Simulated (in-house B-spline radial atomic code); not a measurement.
# Au³⁺: a fraction of an electron removed from 4d, part 2 of 2

How does the fractional-occupation HF energy of Au³⁺ change when part of an electron is removed from 4d?

Calculated with an in-house B-spline radial atomic code; scalar-relativistic (X2C) fractional-occupation HF, spin-polarised. How does the fractional-occupation HF energy of Au³⁺ change when part of an electron is removed from 4d? The steps go on from the part before.

## Step 10: 0.77 electron removed from 4d

Input settings:

```ini
Z = 79
electrons = 75.23
configuration = [Kr] 4d9.23 4f14 5s2 5p6 5d8
hamiltonian = x2c
method = hf,
spin_polarised = True
nucleus = fermi
rms_radius = 5.4371
mass_number = 197
atomic_mass = 196.966570103
speed_of_light = 137.035999084
```

Main fields:

```text
{
  "status": "converged",
  "scf [iteration, energy, orbital gradient]": [
    [1, -18991.5369715, 0.705],
    [2, -18994.319199, 0.161],
    [3, -18994.8584072, 0.047],
    [4, -18994.8846029, 0.0194],
    [5, -18994.8892729, 0.00405],
    [6, -18994.8895899, 0.000833],
    [7, -18994.889605, 0.000432],
    [8, -18994.8896093, 9.18e-05],
    [9, -18994.8896096, 1.45e-05],
    [10, -18994.8896096, 2.28e-06],
    [11, -18994.8896096, 1.84e-07]
  ],
  "energy [hartree]": {"total": -18994.8896096, "kinetic": 21832.8736767, "nuclear": -47721.7662457, "coulomb": 7254.49078635, "exact_exchange": -360.487827023},
  "orbitals [hartree, bohr; first row names the columns]": [
    ["name", "occ", "eps", "<r>"],
    ["1s up", 1.0, -2985.223, 0.016019],
    ["1s down", 1.0, -2985.222, 0.016019],
    ["2s up", 1.0, -534.28607, 0.070213],
    ["2s down", 1.0, -534.22264, 0.07021],
    ["2p up", 3.0, -464.11032, 0.063622],
    ["2p down", 3.0, -464.04388, 0.063617],
    ["3s up", 1.0, -130.41909, 0.1829],
    ["3s down", 1.0, -130.39121, 0.18287],
    ["3p up", 3.0, -109.6389, 0.18397],
    ["3p down", 3.0, -109.60587, 0.18392],
    ["3d up", 5.0, -86.444544, 0.16764],
    ["3d down", 5.0, -86.37475, 0.16769],
    ["4s up", 1.0, -31.460563, 0.4061],
    ["4s down", 1.0, -31.278069, 0.40622],
    ["4p up", 3.0, -24.481018, 0.43034],
    ["4p down", 3.0, -24.267578, 0.43068],
    ["4d up", 5.0, -15.75233, 0.45494],
    ["4d down", 4.23, -15.340307, 0.45657],
    ["4f up", 7.0, -6.0586525, 0.48801],
    ["4f down", 7.0, -5.9281203, 0.48782],
    ["5s up", 1.0, -6.7252554, 0.92784],
    ["5s down", 1.0, -6.5740294, 0.92435],
    ["5p up", 3.0, -4.7397657, 1.0483],
    ["5p down", 3.0, -4.5421807, 1.0463],
    ["5d up", 5.0, -2.2750078, 1.347],
    ["5d down", 3.0, -1.9220529, 1.3944]
  ],
  "sum_r [bohr^k]": {"-1": 627.4748, "1": 37.18647, "2": 34.96973},
  "energy_minus_base [hartree]": 11.6112274
}
```

Wall time 0.32 s (1 thread, shared host).

## Step 11: 0.88 electron removed from 4d

Changes to the settings of step 10:

```diff
@@ -1,4 +1,4 @@
 Z = 79
-electrons = 75.23
-configuration = [Kr] 4d9.23 4f14 5s2 5p6 5d8
+electrons = 75.12
+configuration = [Kr] 4d9.12 4f14 5s2 5p6 5d8
 hamiltonian = x2c
```

Main fields:

```text
{
  "status": "converged",
  "scf [iteration, energy, orbital gradient]": [
    [1, -18989.5343417, 0.705],
    [2, -18992.5180562, 0.175],
    [3, -18993.163699, 0.0485],
    [4, -18993.1926686, 0.0198],
    [5, -18993.1976221, 0.00421],
    [6, -18993.1979541, 0.000867],
    [7, -18993.1979696, 0.000444],
    [8, -18993.1979744, 8.88e-05],
    [9, -18993.1979746, 1.38e-05],
    [10, -18993.1979746, 2.24e-06],
    [11, -18993.1979746, 1.72e-07]
  ],
  "energy [hartree]": {"total": -18993.1979746, "kinetic": 21831.2378281, "nuclear": -47709.3689681, "coulomb": 7245.09684996, "exact_exchange": -360.163684601},
  "orbitals [hartree, bohr; first row names the columns]": [
    ["name", "occ", "eps", "<r>"],
    ["1s up", 1.0, -2985.3823, 0.016019],
    ["1s down", 1.0, -2985.3811, 0.016019],
    ["2s up", 1.0, -534.4474, 0.070213],
    ["2s down", 1.0, -534.37676, 0.070209],
    ["2p up", 3.0, -464.27214, 0.063622],
    ["2p down", 3.0, -464.19815, 0.063617],
    ["3s up", 1.0, -130.56586, 0.1829],
    ["3s down", 1.0, -130.53454, 0.18286],
    ["3p up", 3.0, -109.78601, 0.18397],
    ["3p down", 3.0, -109.74895, 0.18391],
    ["3d up", 5.0, -86.594584, 0.16763],
    ["3d down", 5.0, -86.516539, 0.16769],
    ["4s up", 1.0, -31.597448, 0.40597],
    ["4s down", 1.0, -31.391164, 0.4061],
    ["4p up", 3.0, -24.615283, 0.43015],
    ["4p down", 3.0, -24.373689, 0.43053],
    ["4d up", 5.0, -15.884222, 0.45458],
    ["4d down", 4.12, -15.416805, 0.45641],
    ["4f up", 7.0, -6.1866606, 0.48692],
    ["4f down", 7.0, -6.0397174, 0.48694],
    ["5s up", 1.0, -6.8167823, 0.92601],
    ["5s down", 1.0, -6.6615643, 0.92279],
    ["5p up", 3.0, -4.8244506, 1.0453],
    ["5p down", 3.0, -4.6235844, 1.0437],
    ["5d up", 5.0, -2.3467702, 1.3386],
    ["5d down", 3.0, -1.9902255, 1.3852]
  ],
  "sum_r [bohr^k]": {"-1": 627.3182, "1": 37.02898, "2": 34.64177},
  "energy_minus_base [hartree]": 13.3028623
}
```

Run time: 0.31 s. Hardware: 1 thread, shared host.

## Step 12: 1 electron removed from 4d

Changes to the settings of step 11:

```diff
@@ -1,4 +1,4 @@
 Z = 79
-electrons = 75.12
-configuration = [Kr] 4d9.12 4f14 5s2 5p6 5d8
+electrons = 75.0
+configuration = [Kr] 4d9 4f14 5s2 5p6 5d8
 hamiltonian = x2c
```

Main fields:

```text
{
  "status": "converged",
  "scf [iteration, energy, orbital gradient]": [
    [1, -18987.3198164, 0.704],
    [2, -18990.5349495, 0.189],
    [3, -18991.3050531, 0.0508],
    [4, -18991.3372762, 0.0202],
    [5, -18991.3425419, 0.00437],
    [6, -18991.3428907, 0.000909],
    [7, -18991.3429077, 0.00042],
    [8, -18991.3429126, 8.56e-05],
    [9, -18991.3429128, 1.31e-05],
    [10, -18991.3429128, 2.18e-06],
    [11, -18991.3429128, 1.6e-07]
  ],
  "energy [hartree]": {"total": -18991.3429128, "kinetic": 21829.4440039, "nuclear": -47695.7737753, "coulomb": 7234.80189362, "exact_exchange": -359.815035019},
  "orbitals [hartree, bohr; first row names the columns]": [
    ["name", "occ", "eps", "<r>"],
    ["1s up", 1.0, -2985.557, 0.016019],
    ["1s down", 1.0, -2985.5556, 0.016019],
    ["2s up", 1.0, -534.62432, 0.070212],
    ["2s down", 1.0, -534.5458, 0.070209],
    ["2p up", 3.0, -464.44959, 0.063621],
    ["2p down", 3.0, -464.36735, 0.063616],
    ["3s up", 1.0, -130.72686, 0.18289],
    ["3s down", 1.0, -130.69181, 0.18285],
    ["3p up", 3.0, -109.94739, 0.18396],
    ["3p down", 3.0, -109.90593, 0.1839],
    ["3d up", 5.0, -86.759161, 0.16762],
    ["3d down", 5.0, -86.672116, 0.16769],
    ["4s up", 1.0, -31.747583, 0.40584],
    ["4s down", 1.0, -31.515346, 0.40598],
    ["4p up", 3.0, -24.762552, 0.42994],
    ["4p down", 3.0, -24.490238, 0.43037],
    ["4d up", 5.0, -16.028907, 0.45419],
    ["4d down", 4.0, -15.50102, 0.45623],
    ["4f up", 7.0, -6.3271616, 0.48576],
    ["4f down", 7.0, -6.1622974, 0.48597],
    ["5s up", 1.0, -6.9173126, 0.92402],
    ["5s down", 1.0, -6.7577258, 0.92109],
    ["5p up", 3.0, -4.9175011, 1.0421],
    ["5p down", 3.0, -4.7130385, 1.0409],
    ["5d up", 5.0, -2.4257756, 1.3296],
    ["5d down", 3.0, -2.0652863, 1.3754]
  ],
  "sum_r [bohr^k]": {"-1": 627.1464, "1": 36.85942, "2": 34.29341},
  "energy_minus_base [hartree]": 15.1579242
}
```

It took 0.31 s on 1 thread, shared host.

## Step 13: Results

This closing draws on all 2 parts.

| fraction | energy change (eV) | less the straight line (eV) | level 4d down (eV) | sum of <r²> (bohr²) |
| --- | --- | --- | --- | --- |
| 0 | 0.0000 | 0.0000 | -403.40 | 37.539 |
| 0.06 | 24.2357 | -0.5123 | -404.46 | 37.319 |
| 0.13 | 52.5912 | -1.0296 | -405.70 | 37.067 |
| 0.3 | 121.8188 | -1.9216 | -408.75 | 36.475 |
| 0.49 | 199.8098 | -2.2996 | -412.22 | 35.845 |
| 0.5 | 203.9329 | -2.3012 | -412.40 | 35.813 |
| 0.57 | 232.8461 | -2.2607 | -413.69 | 35.589 |
| 0.7 | 286.7835 | -1.9442 | -416.12 | 35.183 |
| 0.77 | 315.9576 | -1.6429 | -417.43 | 34.970 |
| 0.88 | 361.9893 | -0.9826 | -419.51 | 34.642 |
| 1 | 412.4681 | 0.0000 | -421.80 | 34.293 |

What this shows: From fraction 0 to 1 the energy changes by 412.468 eV. It sags under the straight line by up to 2.30 eV (at 0.5). Slater's transition state, the slope from the orbital energy at fraction 0.5 (Janak's theorem), gives 412.401 eV for the whole step. Here exact exchange is taken at spherical fractional occupations, which leaves self-interaction in open p, d and f shells; that spoils the energies somewhat, at whole numbers too.
